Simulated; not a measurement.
# WCl+ (singlet): wave-function methods side by side, def2-SVP

One table from this session's results is given with a row withheld; the runs are named, their logs left out.

The runs use an electronic-structure code, Gaussian basis; def2-SVP, core rule «outside noble gas», up to 9 orbitals frozen.

The runs, in order: UHF; CCSD(T) on RHF; CCSD(T) on UHF; CISD; CCSDT(Q) on RHF; CCSDT(Q) on UHF; CASSCF and MRCISD+Q, 12 electrons in 10 orbitals; CASSCF and MRCISD+Q(relaxed), 12 electrons in 10 orbitals; CASSCF and NEVPT2, 12 electrons in 10 orbitals.

10 further runs of the same task are left out: 3 that didn't finish, 7 set aside as unsound or not needed. Runs told in other sessions of the task aren't counted.

### The system

The geometry is a PBE0/def2-TZVP stationary point (not a proven minimum) of the parent state, kept for this charge and spin. No spin-orbit coupling is included. Elements past krypton take def2 core potentials.

2 atoms, charge 1, spin multiplicity 1.

Atoms are counted from 1 here; the program's logs count them from 0.

Bond lengths: W1–Cl2 2.143 Å.

Coordinates:

```
W     0.0000    0.0000    0.0000
Cl    0.0000    0.0000    2.1428
```

Set-up of the first run:

in.yaml reads:

```yaml
crystal:
  periodic: [false, false, false]
  atoms:
    - {symbol: W, position_ang: [0.000000, 0.000000, 0.000000]}
    - {symbol: Cl, position_ang: [0.000000, 0.000000, 2.142800]}
basis:
  gaussian: {orbitals: def2-SVP}
total_charge: 1
magnetization: {spin_polarized: true, initial_magnetization: 0}
hamiltonian: {xc: hf}
output: {orbitals: {seedname: orbitals}}
```

Command:

```sh
$ dft run in.yaml --threads 1 --pin off --events-out ev --progress --plain --max-ram 2393MiB
```

Steps of the session up to this table: UHF; CCSD(T) on RHF; CCSD(T) on UHF; CISD; CCSDT(Q) on RHF; CCSDT(Q) on UHF; CASSCF and MRCISD+Q, 12 electrons in 10 orbitals; CASSCF and MRCISD+Q(relaxed), 12 electrons in 10 orbitals; CASSCF and NEVPT2, 12 electrons in 10 orbitals.

One of the session's tables, all rows but one given; the rest of the session is left out.

```
                   method  from RCCSDT(Q) (meV)
                      RHF               +7561.1
                      UHF               +6080.6
                     RMP2               +1387.9
                     UMP2                +441.3
                    RCCSD                +638.0
                    UCCSD                     ?
                 RCCSD(T)                +237.3
                 UCCSD(T)               -1641.2
                   RCCSDT                 +62.6
                   UCCSDT               -2086.2
                RCCSDT(Q)                     0
                UCCSDT(Q)               -2009.9
           CASSCF valence               +5545.2
           NEVPT2 valence               +1514.9
           MRCISD valence                +730.1
         MRCISD+Q valence                +342.5
MRCISD+Q(relaxed) valence                +205.9
```

**Question.** Estimate the row for UCCSD.

As computed: from RCCSDT(Q) (meV): -811.1. In the column «from RCCSDT(Q) (meV)» it lies between UCCSD(T) (-1641.2) and RCCSDT(Q) (0).

Not comparable, so not listed: CISD (they don't share determinant, frozen orbitals or solution with the rows shown, or repeat one).

To keep in mind: The determinant of HF (⟨S²⟩ 1.96) is far from a pure spin state, so its energy mixes those of several spin states; that is harmless only where they are near-degenerate. The determinant of CCSD(T) (⟨S²⟩ 1.99) is far from a pure spin state, so its energy mixes those of several spin states; high orders of coupled cluster remove much of that, low ones don't. The determinant of CCSDT(Q) (⟨S²⟩ 1.99) is far from a pure spin state, so its energy mixes those of several spin states; high orders of coupled cluster remove much of that, low ones don't. The program flags UCCSD(T), UCCSDT(Q) as in doubt, so read those rows with care; the flags are large orbital response, other amplitudes. Warnings: restricted reference is unstable; spin contamination; coupled cluster took another determinant than the lowest; large T1 diagnostic. Restricted and unrestricted rows rest on different reference determinants; a gap between their highest levels can come from leftover correlation error, from unlike frozen cores or from another state. Warnings in the runs' records: large orbital response.

Timing: 9 timed runs behind this (inputs of 2 atoms) took 1.8 s to 2.9 min of wall time each (median 13 s), on one thread of Intel Xeon 6975P-C. For example: CCSD(T)/def2-SVP (2 runs), 6.5 to 38 s each; CCSDT(Q)/def2-SVP (2 runs), 14 s to 2.9 min each. Each time covers all that its run computed. The hosts were shared with other jobs. The program was a development build.
